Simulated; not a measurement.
# Ru: structure types compared, part 3 of 4

Aim: relax 2 candidate structures of Ru by the same steps and rank them by energy.

DFT r2SCAN, scalar-relativistic, plane waves, PAW.

**4. Relaxing cell and atoms (candidate A)**

Contents of input.yaml:

```yaml
crystal:
  lattice:
    - [0.0, 2.7087264672, 2.7087264672]
    - [2.7087264672, 0.0, 2.7087264672]
    - [2.7087264672, 2.7087264672, 0.0]
  atoms:
    - { symbol: Ru, position: [0.0, 0.0, 0.0] }
    - { symbol: Ru, position: [0.25, 0.25, 0.25] }
basis:
  ecutwfc: 500
kpoints:
  mp_grid: { grid: [18, 18, 18] }
hamiltonian:
  xc: r2scan
scf:
  occupations: { method: gaussian, width: 0.1 }
output:
  forces: true
  stress: true
  eigenvalues: true
relax:
  adjacent_minimum: "off"
  f_tol: 0.01
  max_steps: 80
  cell: { stress_tol: 0.05 }
```

The program printed:

```text
Warning: RAYON_NUM_THREADS=1 ignored (pool sized by the plan → 1); use --threads N
Engine: dft, x86_64-unknown-linux-gnu
Pseudopotentials: kind: paw
Pseudopotential: Ru, paw, valence charge 16, recommended cutoff 500 eV (meta_gga), Ru.paw
Functional definition: r2SCAN
  parameter k0 = 0.174
  parameter k1 = 0.065
  parameter a1 = 4.9479
  exchange = r2scan_x(k0 = k0, k1 = k1, a1 = a1)
  correlation = r2scan_c
Crystal: 2 atoms, lattice volume = 39.749 Å³
Basis set: ecut = 500 eV, 965 PW (Γ), exchange–correlation on 120×120×120 points (64 copies of the dense FFT grid, shifted against one another)
Bands: 20, of which v1, the nominal top of the filled ones, is band 16 counted from 1 (15 counted from 0)
Symmetry: 48 space group operations
Space group: Fd-3m (ITA 227), of the structure as read, at distance tolerance 3.4e-5 Å
k-points: 195 of 5832
Non-local potential: Ru, projectors of the file, l = 0: 3, l = 1: 2, l = 2: 2, l = 3: 1
PAW form: soft (Blöchl's): semilocal exchange-correlation on the pseudo side does not see the compensation charge
PAW frozen core: Ru, regenerated for the run's functional (the file was generated under x = pbe(κ = 0.804, μ = 0.2195149727645171), c = pbe(β = 0.06672455060314922))
PAW one-centre angular grid: Ru, 590 points (default); XC on 160 Gauss nodes
Initial density: superposition of atomic densities (neutral atoms: chi_scale 0, normalization atom), corrected by the library's trained network
Initial wavefunctions: pseudopotential atomic-orbital guess
Functional: x = r2scan, c = r2scan; τ floored in thin density (d = 2e-4 eV/Å³)
SCF iter   1: F=—  HF=-11779.082875 eV  |F-HF|=—  |Δ(HF+E_count)|=         —  Δρ=1.02e-2  dr2=2.88e-2  dr2_τ=2.64e-2  ethr=1.77e-3  ⟨swp⟩=5.2  Hψ=16486  notcnv=0
preconditioner: auto → Kerker (q_TF=auto, 2.631 Å⁻¹)  [metal: Δε(μ)=0.019 eV  Ē_g=5.420 eV  σ=0.100 eV  W_gap=0.11  n_scr=14 (ndim 8)  ℏωp=23.6 eV  f_vac=0.000  D(μ)=1.88/eV (n_scr^D=14)]
SCF iter   2: F=—  HF=-11779.089817 eV  |F-HF|=—  |Δ(HF+E_count)|=   6.94e-3  Δρ=6.12e-3  dr2=1.12e-2  dr2_τ=5.26e-4  ethr=9.00e-5  ⟨swp⟩=1.9  Hψ=6826  notcnv=0
SCF iter   3: F=—  HF=-11779.089177 eV  |F-HF|=—  |Δ(HF+E_count)|=   6.40e-4  Δρ=9.69e-4  dr2=3.67e-4  dr2_τ=9.94e-5  ethr=3.50e-5  ⟨swp⟩=2.0  Hψ=6004  notcnv=0
SCF iter   4: F=—  HF=-11779.089255 eV  |F-HF|=—  |Δ(HF+E_count)|=   7.82e-5  Δρ=3.33e-4  dr2=7.49e-5  dr2_τ=4.59e-6  ethr=1.15e-6  ⟨swp⟩=1.8  Hψ=4384  notcnv=0
SCF iter   5: F=—  HF=-11779.089279 eV  |F-HF|=—  |Δ(HF+E_count)|=   2.37e-5  Δρ=1.24e-4  dr2=4.41e-6  dr2_τ=2.60e-7  ethr=2.34e-7  ⟨swp⟩=2.0  Hψ=5479  notcnv=0
SCF iter   6: F=—  HF=-11779.089282 eV  |F-HF|=—  |Δ(HF+E_count)|=   2.98e-6  Δρ=3.49e-5  dr2=4.40e-7  dr2_τ=5.48e-8  ethr=1.38e-8  ⟨swp⟩=2.6  Hψ=7066  notcnv=0
SCF iter   7: F=-11779.089282 eV  HF=-11779.089282 eV  |F-HF|=1.36e-8  |Δ(HF+E_count)|=   1.35e-7  Δρ=5.16e-6  dr2=5.29e-9  dr2_τ=6.37e-10  ethr=3.13e-10  ⟨swp⟩=5.7  Hψ=16665  notcnv=0
SCF 1 converged in 7 iterations: F = -11779.089282 eV  dr2 = 5.29e-9
relax step   1: F+E_penalty+E_count = -11779.08928210 eV  Δ(F+E_penalty+E_count) = +0.000e0 eV  max|allowed force component| = 2.313e-17 eV/Å  Δτ_max = 0.0000 Å  P = -0.401 GPa  Ω = 39.749 Å³  (7 SCF iters, dr2 threshold 1.00e-7 eV, accepted)
Crystal: 2 atoms, lattice volume = 39.623 Å³
Initial density: handed on by an earlier stage of this run
Initial wavefunctions: those handed on with the density
iter 1 solved again at ethr=4.44e-8 eV; its pass at ethr=3.10e-3 eV (dr2=1.42e-5 eV) is discarded
SCF iter   1: F=—  HF=-11779.088873 eV  |F-HF|=—  |Δ(HF+E_count)|=         —  Δρ=2.69e-4  dr2=1.84e-5  dr2_τ=4.93e-4  ethr=4.44e-8  ⟨swp⟩=2.1  Hψ=19807  notcnv=0
preconditioner: auto → Kerker (q_TF=auto, 2.633 Å⁻¹)  [metal: Δε(μ)=0.004 eV  Ē_g=5.441 eV  σ=0.100 eV  W_gap=0.02  n_scr=14 (ndim 8)  ℏωp=23.6 eV  f_vac=0.000  D(μ)=1.88/eV (n_scr^D=14)]
SCF iter   2: F=—  HF=-11779.089447 eV  |F-HF|=—  |Δ(HF+E_count)|=   5.74e-4  Δρ=1.44e-4  dr2=6.92e-6  dr2_τ=1.63e-6  ethr=4.44e-8  ⟨swp⟩=2.0  Hψ=7073  notcnv=0
SCF iter   3: F=—  HF=-11779.089446 eV  |F-HF|=—  |Δ(HF+E_count)|=   4.27e-7  Δρ=9.08e-5  dr2=2.33e-6  dr2_τ=2.36e-7  ethr=2.16e-8  ⟨swp⟩=1.0  Hψ=3926  notcnv=0
SCF iter   4: F=—  HF=-11779.089447 eV  |F-HF|=—  |Δ(HF+E_count)|=   3.99e-7  Δρ=3.14e-5  dr2=2.92e-7  dr2_τ=2.54e-8  ethr=7.27e-9  ⟨swp⟩=2.1  Hψ=6545  notcnv=0
SCF iter   5: F=-11779.089447 eV  HF=-11779.089447 eV  |F-HF|=1.54e-8  |Δ(HF+E_count)|=   9.11e-9  Δρ=9.25e-6  dr2=2.82e-8  dr2_τ=2.54e-9  ethr=6.25e-10  ⟨swp⟩=4.3  Hψ=14307  notcnv=0
SCF 2 converged in 5 iterations: F = -11779.089447 eV  dr2 = 2.82e-8
relax step   2: F+E_penalty+E_count = -11779.08944676 eV  Δ(F+E_penalty+E_count) = -1.647e-4 eV  max|allowed force component| = 2.544e-16 eV/Å  Δτ_max = 0.0000 Å  P = +0.165 GPa  Ω = 39.623 Å³  energy of the carried Pulay correction = +7.126e-5 eV  (5 SCF iters, dr2 threshold 2.00e-7 eV, accepted)
Crystal: 2 atoms, lattice volume = 39.660 Å³
iter 1 solved again at ethr=2.74e-9 eV; its pass at ethr=3.10e-3 eV (dr2=8.78e-7 eV) is discarded
SCF iter   1: F=—  HF=-11779.089396 eV  |F-HF|=—  |Δ(HF+E_count)|=         —  Δρ=7.13e-5  dr2=1.22e-6  dr2_τ=4.24e-5  ethr=2.74e-9  ⟨swp⟩=3.0  Hψ=22946  notcnv=0
preconditioner: auto → Kerker (q_TF=auto, 2.632 Å⁻¹)  [metal: Δε(μ)=0.003 eV  Ē_g=5.433 eV  σ=0.100 eV  W_gap=0.02  n_scr=14 (ndim 8)  ℏωp=23.6 eV  f_vac=0.000  D(μ)=1.88/eV (n_scr^D=14)]
SCF iter   2: F=—  HF=-11779.089445 eV  |F-HF|=—  |Δ(HF+E_count)|=   4.92e-5  Δρ=4.41e-5  dr2=6.77e-7  dr2_τ=1.35e-7  ethr=2.74e-9  ⟨swp⟩=2.1  Hψ=7101  notcnv=0
SCF iter   3: F=—  HF=-11779.089445 eV  |F-HF|=—  |Δ(HF+E_count)|=   6.17e-8  Δρ=2.86e-5  dr2=2.47e-7  dr2_τ=2.36e-8  ethr=2.12e-9  ⟨swp⟩=1.0  Hψ=3901  notcnv=0
SCF iter   4: F=-11779.089445 eV  HF=-11779.089445 eV  |F-HF|=1.44e-8  |Δ(HF+E_count)|=   1.43e-8  Δρ=1.01e-5  dr2=3.01e-8  dr2_τ=2.63e-9  ethr=2.13e-10  ⟨swp⟩=3.0  Hψ=17453  notcnv=0
SCF 3 converged in 4 iterations: F = -11779.089445 eV  dr2 = 3.01e-8
relax step   3: F+E_penalty+E_count = -11779.08944470 eV  Δ(F+E_penalty+E_count) = +2.062e-6 eV  max|allowed force component| = 9.714e-17 eV/Å  Δτ_max = 0.0000 Å  P = -0.001 GPa  Ω = 39.660 Å³  energy of the carried Pulay correction = +5.051e-5 eV  (4 SCF iters, dr2 threshold 6.80e-8 eV, accepted)
Initial wavefunctions: pseudopotential atomic-orbital guess (no wavefunctions were taken with the density)
iter 1 solved again at ethr=2.28e-7 eV; its pass at ethr=3.10e-3 eV (dr2=7.30e-5 eV) is discarded
SCF iter   1: F=—  HF=-11779.089397 eV  |F-HF|=—  |Δ(HF+E_count)|=         —  Δρ=1.29e-5  dr2=3.58e-8  dr2_τ=3.16e-8  ethr=2.28e-7  ⟨swp⟩=3.0  Hψ=27432  notcnv=0
eigensolver tolerance schedule: the retry pair's looser diagonalisation over-reported the residual by 2039.48 of it (diagonalisation noise at 0.18 of the residual, at the tolerance the schedule requests for it); recorded, not acted on — ethr = c·dr2/N_el stays at c = 1.0e-1
SCF iter   2: F=—  HF=-11779.089398 eV  |F-HF|=—  |Δ(HF+E_count)|=   5.03e-7  Δρ=5.64e-6  dr2=5.61e-9  dr2_τ=1.12e-9  ethr=1.12e-10  ⟨swp⟩=2.7  Hψ=7584  notcnv=0
SCF iter   3: F=—  HF=-11779.089398 eV  |F-HF|=—  |Δ(HF+E_count)|=   1.28e-9  Δρ=1.28e-6  dr2=2.74e-10  dr2_τ=9.35e-11  ethr=1.75e-11  ⟨swp⟩=2.0  Hψ=6626  notcnv=0
SCF iter   4: F=-11779.089398 eV  HF=-11779.089398 eV  |F-HF|=2.18e-11  |Δ(HF+E_count)|=  2.44e-10  Δρ=2.69e-7  dr2=1.54e-11  dr2_τ=1.22e-11  ethr=1.00e-12  ⟨swp⟩=4.3  Hψ=20839  notcnv=0
SCF 4 converged in 4 iterations: F = -11779.089398 eV  dr2 = 1.54e-11
relax step   4: F+E_penalty+E_count = -11779.08939772 eV  Δ(F+E_penalty+E_count) = +4.698e-5 eV  max|allowed force component| = 9.714e-17 eV/Å  Δτ_max = 0.0000 Å  P = -0.002 GPa  Ω = 39.660 Å³  stress off target by 1.54e-3 GPa  SCF on the basis re-selected at this cell (its energy is not comparable with the rows above)  (4 SCF iters)
basis re-selected at this cell: Δ(F+E_penalty+E_count) = +4.698e-5 eV, ΔP = -0.000 GPa vs the last step (what re-selecting the basis moved, of the pressure what is left beyond the Pulay correction that the steps carried, after the strain that the cell walked since its last selection, with what the two solves' SCF thresholds leave and, on support functions, any second-order correction that the steps lacked; it is no measure of the basis error at this ecutwfc). This SCF's stress stands 1.54e-3 GPa from its target on what of the cell is left free (relax.cell.stress_tol is 5.00e-2 GPa) and its largest allowed force component is 9.71e-17 eV/Å (relax.f_tol is 1.00e-2 eV/Å): within both
SCF converged after 4 iterations
Free energy (F): -11779.089398 eV
Harris-Foulkes:  -11779.089398 eV  (|F-HF|=2.18e-11)
Internal energy: -11779.079994 eV  (E = F + TS)
E sigma→0 (E₀):  -11779.084696 eV
Entropy (-TS):   -0.009404 eV (-4.702 meV/atom)
Fermi energy:    14.538917 eV
--- Per-component energies (eV) ---
  E_band       = -409.342040
  E_kinetic    = 1030.498578
  E_local      = -3833.255160  (includes V_loc(G=0)·N_el)
  E_nonlocal   = 690.415902
  E_hartree    = 1328.114053
  E_xc         = -365.858956
  E_vxc        = -529.813758  (∫ρ·V_xc dr)
  E_paw        = -6960.175556  (= ΣΔE_a)
  E_vpaw       = -460.830551  (= ΣTr[D̂ρ^β])
  E_aug_tail   = 0.000169  (compensation charges beyond the density's cutoff)
  E_vtau       = 37.414573  (kinetic-family band-sum trace: ∫τ·v_τ [+ j·A + Jᵃ·Aᵃ] dr)
  E_ewald      = -3668.197114
  E_core_change = -0.621911  (= ΣΔE_core)
  E_smearing   = -0.009404  (= −TS)
  E_closure    = -0.000000  (closes the sum)
  Σ components = -11779.089398   (vs F -11779.089398, Δ=0.00e0)
--- Forces (eV/Å), atoms counted from 1 ---
  atom   1  Ru    -0.00000000    -0.00000000     0.00000000
  atom   2  Ru     0.00000000     0.00000000    -0.00000000
  max |Σ_I F_I| component: 4.63e-17 eV/Å
--- Stress (GPa, compression-positive) ---
       -0.001544      -0.000000       0.000000
       -0.000000      -0.001544      -0.000000
        0.000000      -0.000000      -0.001544
  P = ⅓ Tr σ = -0.0015 GPa (-0.015 kbar)
--- Band table (eV; the first three rows and the last of 195) ---
  k-point 0: bands = ["-60.5844", "-59.9937", "-30.0566", "-30.0566", "-30.0566", "-29.0586", "-29.0586", "-29.0586", "8.8080", "10.4360", "10.4360", "11.0902", "11.0902", "11.0902", "14.0952", "14.0952", "14.0952", "16.5137", "16.5137", "27.9132"]
  k-point 1: bands = ["-60.5811", "-59.9972", "-30.0602", "-30.0602", "-30.0559", "-29.0594", "-29.0547", "-29.0547", "8.8682", "10.4006", "10.4006", "11.0891", "11.1474", "11.1474", "14.0442", "14.0828", "14.0828", "16.5128", "16.5128", "27.1172"]
  k-point 2: bands = ["-60.5715", "-60.0073", "-30.0707", "-30.0707", "-30.0538", "-29.0616", "-29.0436", "-29.0436", "9.0440", "10.3305", "10.3305", "11.0892", "11.2755", "11.2755", "13.9012", "14.0549", "14.0549", "16.5077", "16.5077", "26.0503"]
  k-point 194: bands = ["-60.2929", "-60.2929", "-30.2796", "-30.2796", "-29.5571", "-29.5571", "-28.8276", "-28.8276", "9.7039", "9.7039", "11.5428", "11.5428", "12.5524", "12.5524", "13.1037", "13.1037", "16.8331", "16.8331", "18.3488", "18.3488"]
--- Relaxed structure (3 steps of the walk, 3 accepted, 1 SCFs on fresh bases) ---
  F+E_penalty+E_count = -11779.08939772 eV   max|allowed force component| = 9.714e-17 eV/Å   (the final SCF, on the basis selected at the relaxed cell)
  cell:  # Å, volume = 39.6597 Å³
    - [-1.592303760279872e-34, 2.7066979772153066, 2.7066979772153066]
    - [2.7066979772153066, 2.547686016447794e-35, 2.7066979772153066]
    - [2.7066979772153066, 2.7066979772153066, -5.73229353700754e-35]
  atoms:
    - { symbol: Ru, position: [1.2590791224154694e-35, -2.295967811463503e-35, 2.4440947670417933e-35] }
    - { symbol: Ru, position: [0.25, 0.25, 0.25] }
```

Wall time 74 s (1 thread of an x86-64 CPU, shared host); peak memory 0.62 GiB.

The steps of the relaxation:

| step | energy from step 1 (eV/cell) | largest force component (eV/Å) | pressure (GPa) | volume (Å³) |
| --- | --- | --- | --- | --- |
| 1 | 0.0000 | 0.0000 | -0.40 | 39.75 |
| 2 | -0.0002 | 0.0000 | 0.16 | 39.62 |
| 3 | -0.0002 | 0.0000 | 0.00 | 39.66 |
| 4 | -0.0001 | 0.0000 | 0.00 | 39.66 |

Step 1 is the start. Step 4 repeats the geometry before it on a plane-wave basis chosen anew for that cell, so its energy need not be comparable with the rows above.

Lengths and angles in the start's conventional setting:

|  | before | after | change |
| --- | --- | --- | --- |
| a (Å) | 5.417 | 5.413 | -0.1 % |
| b (Å) | 5.417 | 5.413 | -0.1 % |
| c (Å) | 5.417 | 5.413 | -0.1 % |
| volume (Å³/atom) | 19.87 | 19.83 | -0.2 % |
| shortest distance (Å) | 2.346 | 2.344 | -0.1 % |
| space group (0.01 Å) | Fd-3m | Fd-3m | same |

Forces and stress were held to the start's 48 operations: a distortion of lower symmetry was not tested.

**5. Candidate B: omega type (P6/mmm, No. 191)**

It takes space group P6/mmm (No. 191, hexagonal). The conventional cell has a = 4.464 Å, b = 4.464 Å, c = 2.737 Å, α = 90.00°, β = 90.00°, γ = 120.00°. Ru (site symmetry 6/mmm) is surrounded by 14 Ru at 2.74 to 2.92 Å. Around Ru (site symmetry -6m2) lie 11 Ru at 2.58 to 2.92 Å.

```
CELL_PARAMETERS angstrom
4.46424 0.00000 0.00000
-2.23212 3.86615 0.00000
0.00000 0.00000 2.73677
ATOMIC_POSITIONS crystal
Ru 0.00000 0.00000 0.00000
Ru 0.33333 0.66667 0.50000
Ru 0.66667 0.33333 0.50000
```

**6. Probe: one point at the start (candidate B)**

Contents of input.yaml:

```yaml
crystal:
  lattice:
    - [4.4642422224, 0.0, 0.0]
    - [-2.2321211112, 3.8661471732, 0.0]
    - [0.0, 0.0, 2.7367745798]
  atoms:
    - { symbol: Ru, position: [0.0, 0.0, 0.0] }
    - { symbol: Ru, position: [0.3333333333, 0.6666666667, 0.5] }
    - { symbol: Ru, position: [0.6666666667, 0.3333333333, 0.5] }
basis:
  ecutwfc: 500
kpoints:
  mp_grid: { grid: [6, 6, 6] }
hamiltonian:
  xc: r2scan
scf:
  occupations: { method: gaussian, width: 0.1 }
  lower_state_search: "off"
output:
  forces: true
  stress: true
  eigenvalues: true
```

The program printed, shortened:

```text
Warning: RAYON_NUM_THREADS=1 ignored (pool sized by the plan → 1); use --threads N
[...]
[... 3 set-up lines as earlier in the session ...]
[...]
Crystal: 3 atoms, lattice volume = 47.235 Å³
Basis set: ecut = 500 eV, 1179 PW (Γ), exchange–correlation on 144×144×80 points (64 copies of the dense FFT grid, shifted against one another)
[...]
Fermi energy:    19.590415 eV
[...]
--- Forces (eV/Å), atoms counted from 1 ---
  atom   1  Ru    -0.00000000     0.00000000     0.00000000
  atom   2  Ru    -0.00000000    -0.00000000     0.00000000
  atom   3  Ru     0.00000000     0.00000000     0.00000000
[...]
--- Stress (GPa, compression-positive) ---
      -33.623640       0.000000       0.000000
        0.000000     -33.623640      -0.000000
        0.000000      -0.000000     -23.420318
  P = ⅓ Tr σ = -30.2225 GPa (-302.225 kbar)
--- Band table (eV; the first three rows and the last of 28) ---
[...]
```

Wall time 8.6 s (1 thread of an x86-64 CPU, shared host); peak memory 0.5 GiB.

From the probe: pressure -30.2 GPa, largest force 0.00 eV/Å, gap on this mesh none (metal). With stress or forces this large, a rough relaxation on a coarse mesh goes ahead of the careful one.

(Continued in part 4 of 4.)
